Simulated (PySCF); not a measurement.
# F₂H₄SSi₂: core binding energies at several levels of theory

How much do the core binding energies of F₂H₄SSi₂ (`F[SiH2]S[SiH2]F`) depend on the level of theory, and what does each level cost?

The runs use PySCF 2.14.0, with density-fitted response routines of our own; the level of theory stands in each step. All values are computed, except where a source is named. Atoms are numbered from 0 throughout.

## Step 1: The molecule as given

9 atoms, charge 0, multiplicity 1; geometry from: PBE0-D3(BJ)/def2-SVP.

Bonds of the start (Å): F0–Si1 1.62, Si1–S2 2.14, S2–Si3 2.14, Si3–F4 1.62, Si1–H5 1.48, Si1–H6 1.49, Si3–H7 1.48, Si3–H8 1.49.

## Step 2: Core holes by ΔSCF: SCAN, X2C

What the job is given:

```
{"job": {"kind": "xps"}, "charge": 0, "multiplicity": 1}
F     -1.849585     0.373730     1.557446
Si    -1.603571    -0.146130     0.041176
S      0.077538    -1.462537    -0.031754
Si     1.621719     0.012297    -0.052020
F      1.842895     0.583175    -1.553558
H     -2.785092    -0.936276    -0.381659
H     -1.363291     1.056047    -0.797310
H      2.869496    -0.663563     0.377441
H      1.247858     1.165807     0.806126
```

Level: delta-SCF UKS SCAN, pcX-2 on the ionised atom, pcseg-1 elsewhere, spin-free X2C.

Started as:

```console
> OMP_NUM_THREADS=1 python probes_run.py task.json out
```

One launch serves the whole session: the jobs run in the order shown.

Standard output:

```text
ground state, core basis on atom 0 (F), 133 functions
  cycle   1  E = -1181.52858921  |g| = 8.02e-01
  cycle   2  E = -1181.23159361  |g| = 1.61e+00
  cycle   3  E = -1181.63180597  |g| = 1.09e-01
  cycle   4  E = -1181.63391559  |g| = 6.27e-02
  cycle   5  E = -1181.63504031  |g| = 9.45e-03
  cycle   6  E = -1181.63506124  |g| = 3.94e-03
  cycle   7  E = -1181.63506213  |g| = 2.37e-03
  cycle   8  E = -1181.63506615  |g| = 2.70e-04
  E(ground) = -1181.70481104 Eh
hole in F 1s of atom 0
  cycle   1  E = -1155.27832956  |g| = 2.58e+00
  cycle   2  E = -1155.07475299  |g| = 2.18e+00
  cycle   3  E = -1156.05755323  |g| = 4.49e-01
  cycle   4  E = -1156.04144498  |g| = 4.27e-01
  cycle   5  E = -1156.17347841  |g| = 4.54e-02
  cycle   6  E = -1156.17452507  |g| = 3.16e-02
  cycle   7  E = -1156.17488105  |g| = 8.35e-03
  cycle   8  E = -1156.17490748  |g| = 2.12e-03
  cycle   9  E = -1156.17490914  |g| = 4.36e-04
  E(ion) = -1156.25134894 Eh   <S^2> = 0.7569   hole on atom = 1.000   binding energy = 692.624 eV
ground state, core basis on atom 1 (Si), 144 functions
  cycle   1  E = -1181.69007266  |g| = 3.07e-01
  cycle   2  E = -1181.68654322  |g| = 1.87e-01
  cycle   3  E = -1181.68738975  |g| = 1.68e-01
  cycle   4  E = -1181.69190200  |g| = 1.32e-02
  cycle   5  E = -1181.69192567  |g| = 3.63e-03
  cycle   6  E = -1181.69192942  |g| = 5.78e-04
  cycle   7  E = -1181.69193421  |g| = 2.75e-04
  E(ground) = -1181.71800302 Eh
hole in Si 1s of atom 1
  cycle   1  E = -1112.69294862  |g| = 4.35e+00
  cycle   2  E = -1112.08040116  |g| = 2.42e+00
  cycle   3  E = -1112.83981558  |g| = 1.12e+00
  cycle   4  E = -1113.64985304  |g| = 3.88e-01
  cycle   5  E = -1113.73565195  |g| = 1.34e-01
  cycle   6  E = -1113.74351504  |g| = 6.58e-02
  cycle   7  E = -1113.74502647  |g| = 2.19e-02
  cycle   8  E = -1113.74521228  |g| = 7.40e-03
  cycle   9  E = -1113.74523887  |g| = 2.39e-03
  cycle  10  E = -1113.74524147  |g| = 1.46e-03
  cycle  11  E = -1113.74524427  |g| = 2.63e-04
  E(ion) = -1113.78105012 Eh   <S^2> = 0.7524   hole on atom = 1.000   binding energy = 1848.659 eV
hole in Si 2p of atom 1
  cycle   1  E = -1177.35920098  |g| = 1.24e+00
  cycle   2  E = -1176.81654712  |g| = 1.40e+00
  cycle   3  E = -1177.51186690  |g| = 4.86e-01
  cycle   4  E = -1177.66924753  |g| = 1.32e-01
  cycle   5  E = -1177.67849032  |g| = 6.47e-02
  cycle   6  E = -1177.68044156  |g| = 2.72e-02
  cycle   7  E = -1177.68070403  |g| = 7.53e-03
  cycle   8  E = -1177.68072425  |g| = 3.03e-03
  cycle   9  E = -1177.68072729  |g| = 1.19e-03
  cycle  10  E = -1177.68072724  |g| = 3.35e-04
  E(ion) = -1177.71886863 Eh   <S^2> = 0.7519   hole on atom = 1.003   binding energy = 108.822 eV
  2p3/2 = 108.654 eV   2p1/2 = 109.281 eV
ground state, core basis on atom 2 (S), 144 functions
  cycle   1  E = -1181.73441371  |g| = 4.05e-01
  cycle   2  E = -1181.73413097  |g| = 5.58e-02
  cycle   3  E = -1181.73319891  |g| = 8.34e-02
  cycle   4  E = -1181.73499316  |g| = 6.54e-03
  cycle   5  E = -1181.73499781  |g| = 4.36e-03
  cycle   6  E = -1181.73500090  |g| = 5.03e-04
  cycle   7  E = -1181.73500189  |g| = 9.98e-05
  E(ground) = -1181.78878953 Eh
hole in S 1s of atom 2
  cycle   1  E = -1089.48164383  |g| = 5.08e+00
  cycle   2  E = -1089.74821208  |g| = 2.19e+00
  cycle   3  E = -1090.11173096  |g| = 1.07e+00
  cycle   4  E = -1090.64044682  |g| = 4.07e-01
  cycle   5  E = -1090.69118591  |g| = 2.16e-01
  cycle   6  E = -1090.70766389  |g| = 4.21e-02
  cycle   7  E = -1090.70812081  |g| = 1.32e-02
  cycle   8  E = -1090.70819449  |g| = 5.68e-03
  cycle   9  E = -1090.70821053  |g| = 4.72e-04
  E(ion) = -1090.75341915 Eh   <S^2> = 0.7512   hole on atom = 1.000   binding energy = 2477.199 eV
hole in S 2p of atom 2
  cycle   1  E = -1175.03885364  |g| = 1.52e+00
  cycle   2  E = -1174.92034736  |g| = 1.29e+00
  cycle   3  E = -1175.42612937  |g| = 3.64e-01
  cycle   4  E = -1175.47658415  |g| = 1.91e-01
  cycle   5  E = -1175.48602528  |g| = 6.88e-02
  cycle   6  E = -1175.48810409  |g| = 1.35e-02
  cycle   7  E = -1175.48818697  |g| = 6.13e-03
  cycle   8  E = -1175.48820815  |g| = 8.10e-04
  cycle   9  E = -1175.48820734  |g| = 4.26e-04
  E(ion) = -1175.55043917 Eh   <S^2> = 0.7537   hole on atom = 1.001   binding energy = 169.754 eV
  2p3/2 = 169.435 eV   2p1/2 = 170.667 eV
```

Run time: 20 s. Hardware: 1 thread of Arm Neoverse V1, shared host; peak memory 0.45 GiB.

Binding energies by hole, beside the orbital energy of the ground state; the difference holds orbital relaxation and, for a density functional, its self-interaction error:

```tsv
hole	stands for	environment	ΔSCF (eV; 2p as the shell's mean)	−ε (eV)	⟨S²⟩
F1s on F0	F0, F4	fluorine bonded to Si	692.62	666.8	0.757
Si1s on Si1	Si1, Si3	silicon bonded to F, S, 2 H	1848.66	1795.4	0.752
Si2p on Si1	Si1, Si3	silicon bonded to F, S, 2 H	108.86	98.0	0.752
S1s on S2	S2	sulfur bonded to 2 Si	2477.20	2415.4	0.751
S2p on S2	S2	sulfur bonded to 2 Si	169.85	158.5	0.754
```

Each hole run stands for the others of its class of like atoms.

With the spin-orbit splitting: Si1 2p3/2 108.65, 2p1/2 109.28 eV; S2 2p3/2 169.43, 2p1/2 170.67 eV. The table gives each 2p level as the mean over the whole 2p shell (two parts 2p3/2, one part 2p1/2), which differs a little from the single hole in the log.

## Step 3: X-ray photoelectron lines: B3LYP, X2C

Same as in step 2 but for these lines:

```diff
@@ -1,2 +1,2 @@
-{"job": {"kind": "xps"}, "charge": 0, "multiplicity": 1}
+{"job": {"kind": "xps", "xc": "B3LYP"}, "charge": 0, "multiplicity": 1}
 F     -1.849585     0.373730     1.557446
```

Method: delta-SCF UKS B3LYP, pcX-2 on the ionised atom, pcseg-1 elsewhere, spin-free X2C.

Standard output:

```text
ground state, core basis on atom 0 (F), 133 functions
  cycle   1  E = -1181.61935872  |g| = 7.83e-01
  cycle   2  E = -1181.42304745  |g| = 1.39e+00
  cycle   3  E = -1181.72549933  |g| = 8.37e-02
  cycle   4  E = -1181.72703486  |g| = 3.93e-02
  cycle   5  E = -1181.72748410  |g| = 6.74e-03
  cycle   6  E = -1181.72749150  |g| = 2.70e-03
  cycle   7  E = -1181.72749487  |g| = 5.73e-04
  cycle   8  E = -1181.72749514  |g| = 1.22e-04
  E(ground) = -1181.72732818 Eh
hole in F 1s of atom 0
  cycle   1  E = -1155.38162121  |g| = 2.60e+00
  cycle   2  E = -1155.35776459  |g| = 2.12e+00
  cycle   3  E = -1156.23928537  |g| = 3.18e-01
  cycle   4  E = -1156.24475613  |g| = 2.39e-01
  cycle   5  E = -1156.28623830  |g| = 2.07e-02
  cycle   6  E = -1156.28647270  |g| = 1.18e-02
  cycle   7  E = -1156.28652033  |g| = 2.67e-03
  cycle   8  E = -1156.28652359  |g| = 5.16e-04
  cycle   9  E = -1156.28652406  |g| = 1.14e-04
  E(ion) = -1156.28628341 Eh   <S^2> = 0.7546   hole on atom = 1.000   binding energy = 692.286 eV
ground state, core basis on atom 1 (Si), 144 functions
  cycle   1  E = -1181.74957141  |g| = 1.80e-01
  cycle   2  E = -1181.74866172  |g| = 1.12e-01
  cycle   3  E = -1181.74967930  |g| = 7.43e-02
  cycle   4  E = -1181.75055797  |g| = 9.47e-03
  cycle   5  E = -1181.75056956  |g| = 1.64e-03
  cycle   6  E = -1181.75057096  |g| = 1.75e-04
  E(ground) = -1181.75063891 Eh
hole in Si 1s of atom 1
  cycle   1  E = -1112.79169885  |g| = 4.39e+00
  cycle   2  E = -1112.66980531  |g| = 2.23e+00
  cycle   3  E = -1113.30633394  |g| = 9.30e-01
  cycle   4  E = -1113.79304335  |g| = 3.40e-01
  cycle   5  E = -1113.86036060  |g| = 8.75e-02
  cycle   6  E = -1113.86291250  |g| = 4.29e-02
  cycle   7  E = -1113.86355087  |g| = 1.03e-02
  cycle   8  E = -1113.86360231  |g| = 2.68e-03
  cycle   9  E = -1113.86360763  |g| = 8.30e-04
  cycle  10  E = -1113.86360780  |g| = 3.87e-04
  E(ion) = -1113.86368511 Eh   <S^2> = 0.7518   hole on atom = 1.000   binding energy = 1847.298 eV
hole in Si 2p of atom 1
  cycle   1  E = -1177.42738118  |g| = 1.23e+00
  cycle   2  E = -1177.18982333  |g| = 1.20e+00
  cycle   3  E = -1177.66736797  |g| = 3.59e-01
  cycle   4  E = -1177.74846172  |g| = 8.59e-02
  cycle   5  E = -1177.75240641  |g| = 3.32e-02
  cycle   6  E = -1177.75290821  |g| = 1.00e-02
  cycle   7  E = -1177.75294250  |g| = 2.29e-03
  cycle   8  E = -1177.75294542  |g| = 6.50e-04
  cycle   9  E = -1177.75294501  |g| = 2.52e-04
  E(ion) = -1177.75302418 Eh   <S^2> = 0.7523   hole on atom = 1.002   binding energy = 108.781 eV
  2p3/2 = 108.622 eV   2p1/2 = 109.245 eV
ground state, core basis on atom 2 (S), 144 functions
  cycle   1  E = -1181.80889169  |g| = 2.21e-01
  cycle   2  E = -1181.80895699  |g| = 4.26e-02
  cycle   3  E = -1181.80890249  |g| = 4.24e-02
  cycle   4  E = -1181.80922041  |g| = 9.33e-03
  cycle   5  E = -1181.80923038  |g| = 1.64e-03
  cycle   6  E = -1181.80923019  |g| = 1.59e-04
  E(ground) = -1181.80937104 Eh
hole in S 1s of atom 2
  cycle   1  E = -1089.64095655  |g| = 5.14e+00
  cycle   2  E = -1090.03332203  |g| = 2.15e+00
  cycle   3  E = -1090.54499292  |g| = 8.10e-01
  cycle   4  E = -1090.81321864  |g| = 3.08e-01
  cycle   5  E = -1090.84804682  |g| = 1.35e-01
  cycle   6  E = -1090.85424289  |g| = 1.56e-02
  cycle   7  E = -1090.85433837  |g| = 6.73e-03
  cycle   8  E = -1090.85435966  |g| = 2.36e-04
  cycle   9  E = -1090.85435865  |g| = 7.87e-05
  E(ion) = -1090.85465657 Eh   <S^2> = 0.7515   hole on atom = 1.000   binding energy = 2475.004 eV
hole in S 2p of atom 2
  cycle   1  E = -1175.14412575  |g| = 1.52e+00
  cycle   2  E = -1175.12801309  |g| = 1.21e+00
  cycle   3  E = -1175.55931113  |g| = 2.21e-01
  cycle   4  E = -1175.57590418  |g| = 1.41e-01
  cycle   5  E = -1175.58189205  |g| = 3.67e-02
  cycle   6  E = -1175.58252547  |g| = 3.50e-03
  cycle   7  E = -1175.58253234  |g| = 7.78e-04
  cycle   8  E = -1175.58253222  |g| = 8.15e-05
  E(ion) = -1175.58290500 Eh   <S^2> = 0.7520   hole on atom = 1.001   binding energy = 169.431 eV
  2p3/2 = 169.090 eV   2p1/2 = 170.313 eV
```

Wall time 30 s (1 thread of Arm Neoverse V1, shared host); peak memory 0.59 GiB.

Binding energies by hole, beside the orbital energy of the ground state; the difference holds orbital relaxation and, for a density functional, its self-interaction error:

```tsv
hole	stands for	environment	ΔSCF (eV; 2p as the shell's mean)	−ε (eV)	⟨S²⟩
F1s on F0	F0, F4	fluorine bonded to Si	692.29	672.2	0.755
Si1s on Si1	Si1, Si3	silicon bonded to F, S, 2 H	1847.30	1804.8	0.752
Si2p on Si1	Si1, Si3	silicon bonded to F, S, 2 H	108.83	100.6	0.752
S1s on S2	S2	sulfur bonded to 2 Si	2475.00	2425.4	0.751
S2p on S2	S2	sulfur bonded to 2 Si	169.50	160.7	0.752
```

Each hole run stands for the others of its class of like atoms.

With the spin-orbit splitting: Si1 2p3/2 108.62, 2p1/2 109.25 eV; S2 2p3/2 169.09, 2p1/2 170.31 eV. The table gives each 2p level as the mean over the whole 2p shell (two parts 2p3/2, one part 2p1/2), which differs a little from the single hole in the log.

## Step 4: X-ray photoelectron lines: PBE0, X2C

Same as in step 3 but for these lines:

```diff
@@ -1,2 +1,2 @@
-{"job": {"kind": "xps", "xc": "B3LYP"}, "charge": 0, "multiplicity": 1}
+{"job": {"kind": "xps", "xc": "PBE0"}, "charge": 0, "multiplicity": 1}
 F     -1.849585     0.373730     1.557446
```

Level: delta-SCF UKS PBE0, pcX-2 on the ionised atom, pcseg-1 elsewhere, spin-free X2C.

Standard output:

```text
ground state, core basis on atom 0 (F), 133 functions
  cycle   1  E = -1180.98754867  |g| = 7.25e-01
  cycle   2  E = -1180.85938875  |g| = 1.18e+00
  cycle   3  E = -1181.08078311  |g| = 6.76e-02
  cycle   4  E = -1181.08179296  |g| = 3.10e-02
  cycle   5  E = -1181.08207770  |g| = 5.19e-03
  cycle   6  E = -1181.08208313  |g| = 1.95e-03
  cycle   7  E = -1181.08208114  |g| = 4.23e-04
  E(ground) = -1181.08191998 Eh
hole in F 1s of atom 0
  cycle   1  E = -1154.75500060  |g| = 2.60e+00
  cycle   2  E = -1154.84883072  |g| = 2.00e+00
  cycle   3  E = -1155.63098724  |g| = 2.74e-01
  cycle   4  E = -1155.63992520  |g| = 1.80e-01
  cycle   5  E = -1155.66356094  |g| = 1.65e-02
  cycle   6  E = -1155.66371309  |g| = 8.18e-03
  cycle   7  E = -1155.66373609  |g| = 2.08e-03
  cycle   8  E = -1155.66373966  |g| = 4.67e-04
  E(ion) = -1155.66350189 Eh   <S^2> = 0.7551   hole on atom = 1.000   binding energy = 691.670 eV
ground state, core basis on atom 1 (Si), 144 functions
  cycle   1  E = -1181.10347698  |g| = 2.24e-01
  cycle   2  E = -1181.10238901  |g| = 1.21e-01
  cycle   3  E = -1181.10333527  |g| = 9.11e-02
  cycle   4  E = -1181.10466422  |g| = 6.71e-03
  cycle   5  E = -1181.10467232  |g| = 1.16e-03
  cycle   6  E = -1181.10467301  |g| = 1.41e-04
  E(ground) = -1181.10467780 Eh
hole in Si 1s of atom 1
  cycle   1  E = -1112.17625390  |g| = 4.38e+00
  cycle   2  E = -1112.28394308  |g| = 2.05e+00
  cycle   3  E = -1112.82526107  |g| = 8.24e-01
  cycle   4  E = -1113.19959409  |g| = 2.86e-01
  cycle   5  E = -1113.24594634  |g| = 6.94e-02
  cycle   6  E = -1113.24743372  |g| = 3.30e-02
  cycle   7  E = -1113.24783913  |g| = 6.94e-03
  cycle   8  E = -1113.24786528  |g| = 1.90e-03
  cycle   9  E = -1113.24786684  |g| = 6.26e-04
  cycle  10  E = -1113.24786834  |g| = 2.98e-04
  E(ion) = -1113.24787867 Eh   <S^2> = 0.7519   hole on atom = 1.000   binding energy = 1846.478 eV
hole in Si 2p of atom 1
  cycle   1  E = -1176.79387153  |g| = 1.23e+00
  cycle   2  E = -1176.66129540  |g| = 1.09e+00
  cycle   3  E = -1177.05128561  |g| = 3.23e-01
  cycle   4  E = -1177.11554758  |g| = 7.13e-02
  cycle   5  E = -1177.11810156  |g| = 2.84e-02
  cycle   6  E = -1177.11843687  |g| = 8.00e-03
  cycle   7  E = -1177.11846164  |g| = 1.81e-03
  cycle   8  E = -1177.11846330  |g| = 6.35e-04
  cycle   9  E = -1177.11846291  |g| = 2.92e-04
  E(ion) = -1177.11847386 Eh   <S^2> = 0.7528   hole on atom = 1.003   binding energy = 108.470 eV
  2p3/2 = 108.312 eV   2p1/2 = 108.933 eV
ground state, core basis on atom 2 (S), 144 functions
  cycle   1  E = -1181.16452329  |g| = 2.76e-01
  cycle   2  E = -1181.16459937  |g| = 3.30e-02
  cycle   3  E = -1181.16454985  |g| = 3.46e-02
  cycle   4  E = -1181.16475744  |g| = 6.75e-03
  cycle   5  E = -1181.16476351  |g| = 1.10e-03
  cycle   6  E = -1181.16476665  |g| = 1.07e-04
  E(ground) = -1181.16496959 Eh
hole in S 1s of atom 2
  cycle   1  E = -1089.01646309  |g| = 5.13e+00
  cycle   2  E = -1089.52157903  |g| = 2.02e+00
  cycle   3  E = -1090.00571611  |g| = 6.94e-01
  cycle   4  E = -1090.20124213  |g| = 2.60e-01
  cycle   5  E = -1090.22661781  |g| = 1.05e-01
  cycle   6  E = -1090.23036154  |g| = 1.13e-02
  cycle   7  E = -1090.23041323  |g| = 4.89e-03
  cycle   8  E = -1090.23042515  |g| = 2.09e-04
  E(ion) = -1090.23076652 Eh   <S^2> = 0.7516   hole on atom = 1.000   binding energy = 2474.446 eV
hole in S 2p of atom 2
  cycle   1  E = -1174.50390649  |g| = 1.52e+00
  cycle   2  E = -1174.55569122  |g| = 1.13e+00
  cycle   3  E = -1174.92467600  |g| = 1.93e-01
  cycle   4  E = -1174.93762984  |g| = 1.20e-01
  cycle   5  E = -1174.94205400  |g| = 2.97e-02
  cycle   6  E = -1174.94246672  |g| = 2.85e-03
  cycle   7  E = -1174.94247233  |g| = 7.68e-04
  cycle   8  E = -1174.94247334  |g| = 8.40e-05
  E(ion) = -1174.94287982 Eh   <S^2> = 0.7523   hole on atom = 1.001   binding energy = 169.312 eV
  2p3/2 = 168.971 eV   2p1/2 = 170.191 eV
```

It took 28 s on 1 thread of Arm Neoverse V1, shared host; peak memory 0.61 GiB.

The holes in one table. −ε is the ground-state orbital energy:

```tsv
hole	stands for	environment	ΔSCF (eV; 2p as the shell's mean)	−ε (eV)	⟨S²⟩
F1s on F0	F0, F4	fluorine bonded to Si	691.67	674.6	0.755
Si1s on Si1	Si1, Si3	silicon bonded to F, S, 2 H	1846.48	1808.6	0.752
Si2p on Si1	Si1, Si3	silicon bonded to F, S, 2 H	108.52	101.3	0.753
S1s on S2	S2	sulfur bonded to 2 Si	2474.45	2430.2	0.752
S2p on S2	S2	sulfur bonded to 2 Si	169.38	161.9	0.752
```

Each hole run stands for the others of its class of like atoms.

With the spin-orbit splitting: Si1 2p3/2 108.31, 2p1/2 108.93 eV; S2 2p3/2 168.97, 2p1/2 170.19 eV. The table gives each 2p level as the mean over the whole 2p shell (two parts 2p3/2, one part 2p1/2), which differs a little from the single hole in the log.

[end of part 1 of 3]
